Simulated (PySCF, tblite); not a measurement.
# 3-Nitrotoluene: geometry, infrared bands and NMR shifts

What infrared bands and NMR shifts should 3-Nitrotoluene (`Cc1cccc([N+](=O)[O-])c1`) show?

Computed with tblite 0.8.0 and PySCF 2.14.0, with density-fitted response routines of our own, on a single molecule in the gas phase. Atoms are numbered from 0 throughout.

## (1) The molecule as given

17 atoms, charge 0, multiplicity 1; geometry from: force field or distance geometry start.

Bonds of the start (Å): C0–C1 1.49, C1–C2 1.37, C2–C3 1.38, C3–C4 1.39, C4–C5 1.38, C5–N6 1.43, N6–O7 1.27, N6–O8 1.39, C5–C9 1.37, C9–C1 1.39, C0–H10 1.13, C0–H11 1.10, C0–H12 1.12, C2–H13 1.11, C3–H14 1.08, C4–H15 1.09, C9–H16 1.08.

## (2) Relaxing the molecule with GFN2-xTB

Job settings and geometry (Å):

```
{"job": {"kind": "relax", "xc": "GFN2-xTB", "basis": "xTB"}, "charge": 0, "multiplicity": 1}
C     -2.402600    -0.707300     0.296300
C     -1.078900    -0.062200     0.075800
C     -0.915700     1.269200    -0.201500
C      0.313300     1.852100    -0.405500
C      1.421700     1.028700    -0.282600
C      1.298500    -0.314900    -0.002900
N      2.474900    -1.116100     0.097400
O      2.355600    -2.348000     0.372100
O      3.741700    -0.565600    -0.088000
C      0.053500    -0.858300     0.190500
H     -2.960500    -0.691600    -0.687200
H     -2.300600    -1.767500     0.561500
H     -3.045300    -0.115600     0.997300
H     -1.800600     1.927100    -0.294300
H      0.452900     2.900500    -0.623400
H      2.393400     1.498800    -0.432400
H     -0.008400    -1.917200     0.416900
```

On the command line:

```bash
$ OMP_NUM_THREADS=1 python probes_run.py task.json out
```

One launch serves the whole session: the jobs run in the order shown.

The log of the run:

```text
step      E/eV     max force
  0    -802.02360    6.795
  1    -802.91976    2.056
  2    -802.95754    3.008
  3    -803.01423    0.485
  4    -803.03193    0.467
  5    -803.04704    0.258
  6    -803.05348    0.172
  7    -803.05678    0.126
  8    -803.05905    0.133
  9    -803.06043    0.111
 10    -803.06130    0.070
 11    -803.06193    0.069
 12    -803.06241    0.063
 13    -803.06273    0.051
 14    -803.06291    0.027
 15    -803.06303    0.028
 16    -803.06315    0.029
 17    -803.06328    0.037
 18    -803.06341    0.031
 19    -803.06353    0.027
 20    -803.06363    0.022
 21    -803.06370    0.022
 22    -803.06374    0.019
 23    -803.06377    0.014
 24    -803.06379    0.014
 25    -803.06382    0.015
 26    -803.06384    0.014
 27    -803.06385    0.011
 28    -803.06386    0.010
 29    -803.06388    0.013
 30    -803.06389    0.014
 31    -803.06391    0.008
```

Step by step:

| step | energy from step 0 (eV) | largest force (eV/Å) |
| --- | --- | --- |
| 0 | 0.0000 | 6.7949 |
| 1 | -0.8962 | 2.0560 |
| 2 | -0.9339 | 3.0085 |
| 3 | -0.9906 | 0.4847 |
| 4 | -1.0083 | 0.4671 |
| 5 | -1.0234 | 0.2581 |
| 6 | -1.0299 | 0.1718 |
| 7 | -1.0332 | 0.1259 |
| 8 | -1.0354 | 0.1327 |
| 9 | -1.0368 | 0.1109 |
| 10 | -1.0377 | 0.0702 |
| 11 | -1.0383 | 0.0686 |
| 12 | -1.0388 | 0.0631 |
| 13 | -1.0391 | 0.0508 |
| 14 | -1.0393 | 0.0271 |
| 15 | -1.0394 | 0.0277 |
| 16 | -1.0395 | 0.0291 |
| 17 | -1.0397 | 0.0371 |
| 18 | -1.0398 | 0.0314 |
| 19 | -1.0399 | 0.0272 |
| 20 | -1.0400 | 0.0216 |
| 21 | -1.0401 | 0.0223 |
| 22 | -1.0401 | 0.0185 |
| 23 | -1.0402 | 0.0137 |
| 24 | -1.0402 | 0.0140 |
| 25 | -1.0402 | 0.0153 |
| 26 | -1.0402 | 0.0141 |
| 27 | -1.0403 | 0.0114 |
| 28 | -1.0403 | 0.0104 |
| 29 | -1.0403 | 0.0132 |
| 30 | -1.0403 | 0.0143 |
| 31 | -1.0403 | 0.0081 |

Close pairs (by a distance rule), those that changed most:

| bond | before (Å) | after (Å) | change (Å) |
| --- | --- | --- | --- |
| N6–O8 | 1.394 | 1.213 | -0.181 |
| N6–O7 | 1.268 | 1.213 | -0.055 |
| C0–H10 | 1.131 | 1.090 | -0.041 |
| C0–H12 | 1.120 | 1.088 | -0.032 |
| C2–H13 | 1.107 | 1.080 | -0.026 |
| C1–C2 | 1.370 | 1.394 | +0.024 |
| C5–C9 | 1.372 | 1.389 | +0.017 |
| C5–N6 | 1.427 | 1.441 | +0.014 |

The next job starts from the end point, and lists it.

## (3) Harmonic vibrations with GFN2-xTB

Job settings and geometry (Å):

```
{"job": {"kind": "ir", "xc": "GFN2-xTB", "basis": "xTB"}, "charge": 0, "multiplicity": 1}
C     -2.421639    -0.693747     0.260730
C     -1.062789    -0.094824     0.079200
C     -0.923099     1.261724    -0.208161
C      0.324213     1.834224    -0.392085
C      1.465473     1.060190    -0.293212
C      1.329473    -0.291470    -0.005535
N      2.507812    -1.114144     0.102708
O      2.354574    -2.289240     0.362101
O      3.584469    -0.583805    -0.072286
C      0.080650    -0.870843     0.181409
H     -2.968106    -0.671345    -0.681582
H     -2.352709    -1.724807     0.595749
H     -2.994920    -0.123931     0.989606
H     -1.809052     1.874431    -0.288364
H      0.406954     2.887216    -0.612667
H      2.450180     1.478144    -0.431490
H      0.021517    -1.925741     0.403968
```

The log of the run:

```text
mode    cm-1     km/mol
  1      14.1      0.32
  2      37.7      0.03
  3     149.8      3.65
  4     194.8      2.45
  5     200.8      1.07
  6     345.0      1.68
  7     387.5      0.43
  8     389.3      0.25
  9     468.8     10.28
 10     496.9      0.19
 11     553.4      0.32
 12     637.7      0.10
 13     658.1      9.00
 14     725.6     62.58
 15     787.0     59.56
 16     810.5      2.87
 17     883.1      0.21
 18     912.5      0.95
 19     932.8      0.04
 20     935.2     20.82
 21     990.4      0.88
 22    1015.0      2.29
 23    1031.7     11.83
 24    1117.8     34.72
 25    1128.5     12.28
 26    1181.4      1.52
 27    1238.8     28.34
 28    1262.0     16.87
 29    1340.1    384.03
 30    1340.8    124.93
 31    1403.7     11.86
 32    1422.6      4.24
 33    1469.6     11.80
 34    1473.2      6.95
 35    1480.4      3.86
 36    1577.6      3.11
 37    1600.8     29.01
 38    1656.5    346.71
 39    3012.4     16.52
 40    3030.5     15.66
 41    3057.3     14.01
 42    3086.7     11.59
 43    3098.7      1.70
 44    3099.8     22.43
 45    3112.1      6.07
```

The strongest bands and the atoms that carry them (share of the mass-weighted mode):

| cm⁻¹ | km/mol | atoms |
| --- | --- | --- |
| 726 | 62.6 | N6 47 %, C5 12 %, H15 10 % |
| 787 | 59.6 | O7 22 %, O8 21 %, N6 20 %, C3 14 % |
| 1118 | 34.7 | H15 44 %, H16 20 % |
| 1239 | 28.3 | H16 23 %, C1 21 %, C5 18 % |
| 1340 | 384.0 | N6 35 %, O8 19 %, O7 18 % |
| 1341 | 124.9 | C1 17 %, C2 13 %, N6 12 %, C3 12 % |
| 1601 | 29.0 | C5 23 %, C2 23 %, C9 19 %, C3 15 % |
| 1656 | 346.7 | N6 65 %, O8 17 %, O7 16 % |

## (4) Nuclear shieldings: PBE0/pcSseg-1

Settings changed since step 3:

```diff
@@ -1,2 +1,2 @@
-{"job": {"kind": "ir", "xc": "GFN2-xTB", "basis": "xTB"}, "charge": 0, "multiplicity": 1}
+{"job": {"kind": "nmr", "xc": "PBE0", "basis": "pcSseg-1"}, "charge": 0, "multiplicity": 1}
 C     -2.421639    -0.693747     0.260730
```

Level: GIAO PBE0/pcSseg-1 NMR shielding, non-relativistic, gas phase.

The log of the run:

```text
coarse grid: 15176 points
cycle   1  E = -475.1496714309  dE =  2.233e+00  |g| = 1.175e+00  |ddm| = 4.272e+00
cycle   2  E = -474.6183868350  dE =  5.313e-01  |g| = 2.170e+00  |ddm| = 2.239e+00
cycle   3  E = -475.3967896232  dE = -7.784e-01  |g| = 1.434e-01  |ddm| = 1.500e+00
cycle   4  E = -475.3985914905  dE = -1.802e-03  |g| = 1.141e-01  |ddm| = 2.488e-01
cycle   5  E = -475.4018649626  dE = -3.273e-03  |g| = 2.789e-02  |ddm| = 1.284e-01
cycle   6  E = -475.4020568465  dE = -1.919e-04  |g| = 5.100e-03  |ddm| = 3.000e-02
cycle   7  E = -475.4020610446  dE = -4.198e-06  |g| = 3.193e-03  |ddm| = 6.397e-03
cycle   8  E = -475.4020626227  dE = -1.578e-06  |g| = 1.414e-03  |ddm| = 3.306e-03
final grid: 149472 points
cycle   9  E = -475.4812216535  dE = -2.517e-05  |g| = 1.410e-02  |ddm| = 5.967e-02
cycle  10  E = -475.4811495305  dE =  7.212e-05  |g| = 2.452e-02  |ddm| = 3.211e-02
cycle  11  E = -475.4812568072  dE = -1.073e-04  |g| = 4.524e-03  |ddm| = 2.048e-02
cycle  12  E = -475.4812607407  dE = -3.933e-06  |g| = 1.070e-03  |ddm| = 4.073e-03
cycle  13  E = -475.4812609453  dE = -2.046e-07  |g| = 2.222e-04  |ddm| = 8.547e-04
cycle  14  E = -475.4812609541  dE = -8.862e-09  |g| = 9.496e-05  |ddm| = 3.248e-04
cycle  15  E = -475.4812609564  dE = -2.266e-09  |g| = 2.564e-05  |ddm| = 1.137e-04
cycle  16  E = -475.4812609565  dE = -1.456e-10  |g| = 8.463e-06  |ddm| = 3.027e-05
converged SCF energy = -475.4812609565

GIAO shielding tensors (ppm)
atom      isotropic    diamagn.    paramagn.     s11        s22        s33       span
  0 C      163.176     244.587     -81.411    142.957    157.232    189.338     46.381
  1 C       41.711     262.221    -220.511    -57.536      7.296    175.372    232.908
  2 C       45.116     252.448    -207.332    -63.824     31.609    167.563    231.387
  3 C       52.816     255.607    -202.791    -54.444     36.478    176.414    230.858
  4 C       57.842     253.874    -196.032    -33.554     25.635    181.445    214.999
  5 C       35.851     256.341    -220.490    -46.433     40.782    113.203    159.636
  6 N     -127.696     310.913    -438.609   -272.321   -168.717     57.949    330.271
  7 O     -287.137     398.318    -685.455   -637.090   -434.245    209.924    847.014
  8 O     -289.603     396.923    -686.527   -640.770   -436.443    208.403    849.173
  9 C       54.949     253.360    -198.410    -33.440     33.408    164.881    198.321
 10 H       28.878      27.714       1.164     24.670     27.112     34.853     10.182
 11 H       29.390      29.160       0.230     24.209     29.018     34.943     10.734
 12 H       28.962      27.900       1.061     24.226     27.847     34.811     10.585
 13 H       23.896      32.414      -8.518     20.486     22.651     28.550      8.064
 14 H       23.951      30.507      -6.556     20.442     24.593     26.818      6.376
 15 H       23.156      30.138      -6.982     19.131     24.055     26.281      7.151
 16 H       23.117      32.351      -9.234     18.825     22.764     27.763      8.938
```

Wall time 40 s (1 thread, shared host).

The references, computed at this level on geometries of the same kind, shield at (ppm): 1H TMS 31.72, 13C TMS 186.9, 15N NH3 267.7, 17O H2O 336.1. Their shielding less the atom's gives the shift. The references are single molecules in the gas phase, so shifts against H2O, NH3, PH3, H3PO4 or CFCl3 are not on the usual liquid scales and can be off by tens of ppm. Atoms listed in one row are averaged.

| atoms | environment | σ (ppm) | δ (ppm) | δ scaled to CDCl3 |
| --- | --- | --- | --- | --- |
| C5 | aromatic carbon bearing nitrogen | 35.9 | 151.1 | 145.5 |
| C1 | substituted aromatic carbon | 41.7 | 145.2 | 139.8 |
| C2 | aromatic CH | 45.1 | 141.8 | 136.5 |
| C3 | aromatic CH | 52.8 | 134.1 | 129.0 |
| C9 | aromatic CH | 54.9 | 132.0 | 126.9 |
| C4 | aromatic CH | 57.8 | 129.1 | 124.1 |
| C0 | methyl carbon on an aromatic ring | 163.2 | 23.7 | 21.3 |
| H16 | hydrogen on an aromatic CH | 23.12 | 8.60 | 8.21 |
| H15 | hydrogen on an aromatic CH | 23.16 | 8.56 | 8.18 |
| H13 | hydrogen on an aromatic CH | 23.90 | 7.82 | 7.48 |
| H14 | hydrogen on an aromatic CH | 23.95 | 7.77 | 7.43 |
| H10, H11, H12 | hydrogen on a methyl carbon on an aromatic ring | 29.08 | 2.64 | 2.59 |
| N6 | nitro nitrogen | -127.7 | 395.4 | – |
| O7, O8 | oxygen bonded to N | -288.4 | 624.4 | – |

The scaled column applies a straight-line fit of computed shieldings to shifts measured in CDCl3 (root-mean-square error 0.16 ppm for H, 1.9 ppm for C).

The run also stored atomic charges by several schemes (e):

| atoms | Mulliken | IAO | Hirshfeld | ESP fit |
| --- | --- | --- | --- | --- |
| C0 | -0.12 | -0.43 | -0.11 | -0.60 |
| C1 | -0.35 | 0.02 | 0.02 | 0.46 |
| C2 | -0.01 | -0.14 | -0.03 | -0.36 |
| C3 | -0.06 | -0.14 | -0.04 | -0.04 |
| C4 | -0.01 | -0.14 | -0.04 | -0.29 |
| C5 | 0.08 | 0.02 | 0.02 | 0.17 |
| N6 | 0.23 | 0.57 | 0.24 | 0.71 |
| O7, O8 | -0.32 | -0.39 | -0.19 | -0.42 |
| C9 | 0.06 | -0.15 | -0.05 | -0.45 |

Mayer bond orders: C0–C1 1.07, C1–C2 1.39, C2–C3 1.44, C3–C4 1.42, C4–C5 1.40, C5–N6 0.77, N6–O7 1.58, N6–O8 1.58, C5–C9 1.39, C9–C1 1.40.

Ring of atoms C1, C2, C3, C4, C5, C9: NICS(0) -9.2, NICS(1) -11.2, NICS(1)zz -27.1 ppm (means of both faces).

## (5) Outcome

| quantity | value |
| --- | --- |
| strongest single infrared mode (GFN2-xTB) | 1340 cm⁻¹, 384 km/mol |
| zero-point energy (GFN2-xTB) | 79.7 kcal/mol |
| 13C shifts against TMS (PBE0/pcSseg-1) | 151.1, 145.2, 141.8, 134.1, 132.0, 129.1, 23.7 ppm |
| 1H shifts against TMS (PBE0/pcSseg-1, means over atoms taken as alike) | 8.60, 8.56, 7.82, 7.77, 2.64 ppm |
| 15N shifts against NH3 (PBE0/pcSseg-1) | 395.4 ppm |
| 17O shifts against H2O (PBE0/pcSseg-1, means over atoms taken as alike) | 624.4 ppm |

**Reading.** Over 31 steps the energy fell by 1.040 eV; of the close pairs, N6–O8 changed most, 1.394 to 1.213 Å. No mode is imaginary among the 45: a minimum at this level. Unscaled tight-binding wavenumbers are off by several per cent, some by more. Its intensities can rank the bands wrongly. At PBE0/pcSseg-1: The widest tensor belongs to O7, O8: span 848 ppm, with a paramagnetic part of -686 ppm. NICS(1)zz of -27 ppm above the planar ring from C1 marks a diatropic (aromatic) ring current.
